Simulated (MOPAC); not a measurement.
# SrBrF at PM7: moving one setting at a time, part 2 of 2

Which settings matter? One reference run, then one change at a time; some changes are unwise on purpose.

MOPAC 23.2.5. Earlier steps stand in the parts before.

## Step 6: Change: CUTOFP = 10

run.mop reads:

```
PM7 1SCF CUTOFP=10 GRADIENTS AUX(PRECISION=6) THREADS=1
crystal as a cluster of 3x3x1 conventional cells

Sr 0.000000 1 0.000000 1 9.324181 1
F -0.000000 1 2.373208 1 10.162165 1
Br 2.055258 1 1.186604 1 7.513654 1
Sr -2.055258 1 3.559811 1 9.324181 1
F -2.055258 1 5.933019 1 10.162165 1
Br -0.000000 1 4.746415 1 7.513654 1
Sr 8.221032 1 7.119623 1 9.324181 1
F -4.110516 1 9.492830 1 10.162165 1
Br -2.055258 1 8.306227 1 7.513654 1
Sr 4.110516 1 0.000000 1 9.324181 1
F 4.110516 1 2.373208 1 10.162165 1
Br 6.165774 1 1.186604 1 7.513654 1
Sr 2.055258 1 3.559811 1 9.324181 1
F 2.055258 1 5.933019 1 10.162165 1
Br 4.110516 1 4.746415 1 7.513654 1
Sr -0.000000 1 7.119623 1 9.324181 1
F -0.000000 1 9.492830 1 10.162165 1
Br 2.055258 1 8.306227 1 7.513654 1
Sr 8.221032 1 0.000000 1 9.324181 1
F 8.221032 1 2.373208 1 10.162165 1
Br 10.276290 1 1.186604 1 7.513654 1
Sr 6.165774 1 3.559811 1 9.324181 1
F 6.165774 1 5.933019 1 10.162165 1
Br 8.221032 1 4.746415 1 7.513654 1
Sr 4.110516 1 7.119623 1 9.324181 1
F 4.110516 1 9.492830 1 10.162165 1
Br 6.165774 1 8.306227 1 7.513654 1
Tv 12.331548 1 0.000000 1 0.000000 1
Tv -6.165774 1 10.679434 1 0.000000 1
```

The run is started by

```bash
> mopac run.mop
```

Log, shortened:

```text
[...]
           Empirical Formula: Sr9 F9 Br9  =    27 atoms
[...]
     SCF FIELD WAS ACHIEVED
[...]
                                                       MOPAC v23.2.5 Linux
          FINAL HEAT OF FORMATION =      -1572.14541 KCAL/MOL =   -6577.85641 KJ/MOL
          GRADIENT NORM           =        199.04305          =       38.30585 PER ATOM
          IONIZATION POTENTIAL    =          8.755710 EV
          HOMO LUMO ENERGIES (EV) =         -8.756  0.130
          NO. OF FILLED LEVELS    =         72
          MOLECULAR WEIGHT        =       1678.7016         POINT GROUP:  C1
          SCF CALCULATIONS        =          1
          WALL-CLOCK TIME         =      0.336 SECONDS
          COMPUTATION TIME        =      0.335 SECONDS
[...]
              NET ATOMIC CHARGES AND DIPOLE CONTRIBUTIONS
  ATOM NO.   TYPE          CHARGE      No. of ELECS.   s-Pop       p-Pop       d-Pop
    1         Sr           1.780272        0.2197     0.21320     0.00652
    2          F          -0.950378        7.9504     1.99763     5.95275
    3         Br          -0.829893        7.8299     1.99532     5.83417     0.00040
    4         Sr           1.780272        0.2197     0.21320     0.00652
    5          F          -0.950378        7.9504     1.99763     5.95275
    6         Br          -0.829894        7.8299     1.99532     5.83417     0.00040
    7         Sr           1.780272        0.2197     0.21320     0.00652
    8          F          -0.950378        7.9504     1.99763     5.95275
    9         Br          -0.829893        7.8299     1.99532     5.83417     0.00040
   10         Sr           1.780272        0.2197     0.21320     0.00652
   11          F          -0.950378        7.9504     1.99763     5.95275
   12         Br          -0.829893        7.8299     1.99532     5.83417     0.00040
[...]
 * JOB ENDED NORMALLY *
[...]
```

Run time: 0.39 s. Hardware: 1 thread of Arm Neoverse V1, shared host; peak memory 0.015 GiB.

Against the reference run the gap moves by +0.41 eV and the energy by -54.8 meV/atom.

## Step 7: Change: CHARGE = 2

run.mop: that of step 6 with these lines changed.

```diff
@@ -1,2 +1,2 @@
-PM7 1SCF CUTOFP=10 GRADIENTS AUX(PRECISION=6) THREADS=1
+PM7 1SCF CHARGE=2 GRADIENTS AUX(PRECISION=6) THREADS=1
 crystal as a cluster of 3x3x1 conventional cells
```

The run is started by

```bash
> mopac run.mop
```

Log:

```text
[... start of the log left out ...]
                              PM7 CALCULATION RESULTS

 *******************************************************************************
 *  PM7        - The PM7 Hamiltonian to be used
 *
 *
 *
 *                 CHARGE ON SYSTEM = +2
 *
 *
 *

          INFINITE SYSTEMS MUST HAVE A ZERO CHARGE ON THE UNIT CELL

          Unit cell has a charge. Correct fault and re-submit
 *
 *  Errors detected in keywords.  Job stopped here to avoid wasting time.
 *
 *******************************************************************************

 ******************************************************************************
 *                                                                            *
 *     Error and normal termination messages reported in this calculation     *
 *                                                                            *
 * Unit cell has a charge. Correct fault and re-submit                        *
 * JOB ENDED NORMALLY                                                         *
 *                                                                            *
 ******************************************************************************

 TOTAL JOB TIME:             0.00 SECONDS

 == MOPAC DONE ==
```

Wall time 0.04 s (1 thread of Arm Neoverse V1, shared host); peak memory 0.014 GiB.

The program refused the job: «Unit cell has a charge. Correct fault and re-submit».

## Step 8: Change: cluster = 1x1x1

run.mop reads:

```
PM7 1SCF GRADIENTS AUX(PRECISION=6) THREADS=1
crystal as a cluster of 1x1x1 conventional cells

Sr 0.000000 1 0.000000 1 9.324181 1
F -0.000000 1 2.373208 1 10.162165 1
Br 2.055258 1 1.186604 1 7.513654 1
Tv 4.110516 1 0.000000 1 0.000000 1
Tv -2.055258 1 3.559811 1 0.000000 1
```

The run is started by

```bash
> mopac run.mop
```

Log, shortened:

```text
[...]
           Empirical Formula: Sr F Br  =     3 atoms
[...]
     SCF FIELD WAS ACHIEVED
[...]
                                                       MOPAC v23.2.5 Linux
          FINAL HEAT OF FORMATION =       -151.89604 KCAL/MOL =    -635.53304 KJ/MOL
          GRADIENT NORM           =         75.17707          =       43.40350 PER ATOM
          IONIZATION POTENTIAL    =          9.405506 EV
          HOMO LUMO ENERGIES (EV) =         -9.406 -0.544
          NO. OF FILLED LEVELS    =          8
          MOLECULAR WEIGHT        =        186.5224         POINT GROUP:  Cs
          SCF CALCULATIONS        =          1
          WALL-CLOCK TIME         =      0.047 SECONDS
          COMPUTATION TIME        =      0.043 SECONDS
[...]
                             CARTESIAN COORDINATES
   1   Sr        0.000000000     0.000000000     9.324181000
   2    F       -0.000000000     2.373208000    10.162165000
   3   Br        2.055258000     1.186604000     7.513654000
           Empirical Formula: Sr F Br  =     3 atoms
[...]
              NET ATOMIC CHARGES AND DIPOLE CONTRIBUTIONS
  ATOM NO.   TYPE          CHARGE      No. of ELECS.   s-Pop       p-Pop       d-Pop
    1         Sr           1.728794        0.2712     0.26775     0.00345
    2          F          -0.976116        7.9761     1.99320     5.98291
    3         Br          -0.752678        7.7527     1.98748     5.76502     0.00018
[...]
 * JOB ENDED NORMALLY *
[...]
```

Run time: 0.08 s. Hardware: 1 thread of Arm Neoverse V1, shared host; peak memory 0.014 GiB.

Against the reference run the gap moves by +0.39 eV and the energy by +274.5 meV/atom. One cell at the zone centre alone can't describe the crystal.

## Step 9: Change: cluster = 4x4x1

run.mop reads:

```
PM7 1SCF GRADIENTS AUX(PRECISION=6) THREADS=1
crystal as a cluster of 4x4x1 conventional cells

Sr 0.000000 1 0.000000 1 9.324181 1
F -0.000000 1 2.373208 1 10.162165 1
Br 2.055258 1 1.186604 1 7.513654 1
Sr -2.055258 1 3.559811 1 9.324181 1
F -2.055258 1 5.933019 1 10.162165 1
Br -0.000000 1 4.746415 1 7.513654 1
Sr -4.110516 1 7.119623 1 9.324181 1
F -4.110516 1 9.492830 1 10.162165 1
Br -2.055258 1 8.306227 1 7.513654 1
Sr -6.165774 1 10.679434 1 9.324181 1
F -6.165774 1 13.052642 1 10.162165 1
Br -4.110516 1 11.866038 1 7.513654 1
Sr 4.110516 1 0.000000 1 9.324181 1
F 4.110516 1 2.373208 1 10.162165 1
Br 6.165774 1 1.186604 1 7.513654 1
Sr 2.055258 1 3.559811 1 9.324181 1
F 2.055258 1 5.933019 1 10.162165 1
Br 4.110516 1 4.746415 1 7.513654 1
Sr -0.000000 1 7.119623 1 9.324181 1
F -0.000000 1 9.492830 1 10.162165 1
Br 2.055258 1 8.306227 1 7.513654 1
Sr -2.055258 1 10.679434 1 9.324181 1
F -2.055258 1 13.052642 1 10.162165 1
Br -0.000000 1 11.866038 1 7.513654 1
Sr 8.221032 1 0.000000 1 9.324181 1
F 8.221032 1 2.373208 1 10.162165 1
Br 10.276290 1 1.186604 1 7.513654 1
Sr 6.165774 1 3.559811 1 9.324181 1
F 6.165774 1 5.933019 1 10.162165 1
Br 8.221032 1 4.746415 1 7.513654 1
Sr 4.110516 1 7.119623 1 9.324181 1
F 4.110516 1 9.492830 1 10.162165 1
Br 6.165774 1 8.306227 1 7.513654 1
Sr 2.055258 1 10.679434 1 9.324181 1
F 2.055258 1 13.052642 1 10.162165 1
Br 4.110516 1 11.866038 1 7.513654 1
Sr 12.331548 1 0.000000 1 9.324181 1
F 12.331548 1 2.373208 1 10.162165 1
Br 14.386806 1 1.186604 1 7.513654 1
Sr 10.276290 1 3.559811 1 9.324181 1
F 10.276290 1 5.933019 1 10.162165 1
Br 12.331548 1 4.746415 1 7.513654 1
Sr 8.221032 1 7.119623 1 9.324181 1
F 8.221032 1 9.492830 1 10.162165 1
Br 10.276290 1 8.306227 1 7.513654 1
Sr 6.165774 1 10.679434 1 9.324181 1
F 6.165774 1 13.052642 1 10.162165 1
Br 8.221032 1 11.866038 1 7.513654 1
Tv 16.442064 1 0.000000 1 0.000000 1
Tv -8.221032 1 14.239246 1 0.000000 1
```

The run is started by

```bash
> mopac run.mop
```

Log, shortened:

```text
[...]
           Empirical Formula: Sr16 F16 Br16  =    48 atoms
[...]
     SCF FIELD WAS ACHIEVED
[...]
                                                       MOPAC v23.2.5 Linux
          FINAL HEAT OF FORMATION =      -2734.73994 KCAL/MOL =  -11442.15190 KJ/MOL
          GRADIENT NORM           =        325.92283          =       47.04291 PER ATOM
          IONIZATION POTENTIAL    =          9.047430 EV
          HOMO LUMO ENERGIES (EV) =         -9.047 -0.582
          NO. OF FILLED LEVELS    =        128
          MOLECULAR WEIGHT        =       2984.3584         POINT GROUP:  C1
          SCF CALCULATIONS        =          1
          WALL-CLOCK TIME         =      1.453 SECONDS
          COMPUTATION TIME        =      1.455 SECONDS
[...]
              NET ATOMIC CHARGES AND DIPOLE CONTRIBUTIONS
  ATOM NO.   TYPE          CHARGE      No. of ELECS.   s-Pop       p-Pop       d-Pop
    1         Sr           1.755631        0.2444     0.23712     0.00725
    2          F          -0.952581        7.9526     1.99769     5.95489
    3         Br          -0.803050        7.8031     1.99512     5.80752     0.00041
    4         Sr           1.755631        0.2444     0.23712     0.00725
    5          F          -0.952581        7.9526     1.99769     5.95489
    6         Br          -0.803050        7.8031     1.99512     5.80752     0.00041
    7         Sr           1.755631        0.2444     0.23712     0.00725
    8          F          -0.952581        7.9526     1.99769     5.95489
    9         Br          -0.803050        7.8031     1.99512     5.80752     0.00041
   10         Sr           1.755631        0.2444     0.23712     0.00725
   11          F          -0.952581        7.9526     1.99769     5.95489
   12         Br          -0.803050        7.8031     1.99512     5.80752     0.00041
[...]
 * JOB ENDED NORMALLY *
[...]
```

Run time: 1.7 s. Hardware: 1 thread of Arm Neoverse V1, shared host; peak memory 0.025 GiB.

Against the reference run the gap moves by -0.01 eV and the energy by -0.5 meV/atom. Another cluster folds other k-points onto the zone centre, and changes which images the real-space sums reach.

## Step 10: What moved

This closing draws on all 2 parts.

| change | ends | gap (eV) | energy (meV/atom) | pressure (GPa) | time |
| --- | --- | --- | --- | --- | --- |
| none | converged | 8.47 | 0 | – | 0.57 s |
| method = PM3 | converged | -1.38 | – | – | 0.34 s |
| method = PM6-D3H4 | converged | +1.42 | – | – | 0.4 s |
| method = RM1 | refused | – | – | – | 0.04 s |
| CUTOFP = 10 | converged | +0.41 | -54.8 | – | 0.39 s |
| CHARGE = 2 | refused | – | – | – | 0.04 s |
| cluster = 1x1x1 | converged | +0.39 | +274.5 | – | 0.08 s |
| cluster = 4x4x1 | converged | -0.01 | -0.5 | – | 1.7 s |

The first row holds values, the others changes from it. Keys are the program's: temperature in eV (tblite) or K (CP2K), cutoffs in Ry, CUTOFP in Å. Among the numerical settings, cluster = 1x1x1 moves the energy most (+274.5 meV/atom). 2 of the 7 changes gave no result. The changed runs test settings; they are no properties of the crystal.
